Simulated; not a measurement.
Predict the output of the script below (the Python package of the program (0.2.0)).

`bde.py`
```python
'''Cost of removing each kind of hydrogen from C3H6BF, fragments frozen.'''

import dft
from ase import Atoms


def single_point(molecule, charge=0, unpaired=0):
    calc = molecule.calculation().basis(gaussian='def2-SVPD').correlation('mp2')
    if charge:
        calc = calc.charge(charge)
    if unpaired:
        calc = calc.spin('collinear', total=unpaired)
    return calc.run(threads=1).report['free_energy_ev']

def without(molecule, index):
    rest = dft.Crystal.molecule()
    for i, site in enumerate(molecule.cartesian_sites):
        if i != index:
            rest = rest.atom(site.symbol, site.position_ang)
    return rest

atoms = Atoms(['F', 'B', 'C', 'C', 'C', 'H', 'H', 'H', 'H', 'H', 'H'], positions=[
    (2.14, -0.9993, -0.0952),
    (1.605, 0.3371, 0.0409),
    (0.047, 0.5834, 0.2993),
    (-0.8001, -0.6469, 0.5889),
    (-0.8601, 0.0095, -0.7795),
    (2.3293, 1.2646, -0.0574),
    (-0.3169, 1.5418, 0.7262),
    (-0.2774, -1.6275, 0.5937),
    (-1.6939, -0.4518, 1.2184),
    (-1.7952, 0.5826, -0.9553),
    (-0.3777, -0.5933, -1.58),
])
c3h6bf = dft.Crystal.molecule_from_ase(atoms)

whole = single_point(c3h6bf, 0)
hydrogen = single_point(dft.Crystal.molecule().atom('H', (0, 0, 0)), 0, 1)
print(f'E(molecule) = {whole:.5f} eV, E(H) = {hydrogen:.5f} eV')
for index in [5, 6, 10]:
    radical = single_point(without(c3h6bf, index), 0, 1)
    print(f'H{index}: homolysis {(radical + hydrogen - whole):.3f} eV')
```

Output of `python bde.py`:
```text
E(molecule) = -6578.84874 eV, E(H) = -13.58606 eV
H5: homolysis 4.549 eV
H6: homolysis 5.002 eV
H10: homolysis 5.040 eV
```

Reading the output:
- Total energies depend on the basis set; only differences at equal settings carry meaning.
- The geometry is a force-field or estimated start, not a minimum of this method, and the basis set is short of its limit. All parts are taken at fixed geometry, without zero-point energy.
- Timing: 23 s on 1 thread of Arm Neoverse V1 (shared host), peak memory 0.43 GiB.

(Lines on the test bed's own set-up are left out of the output.)
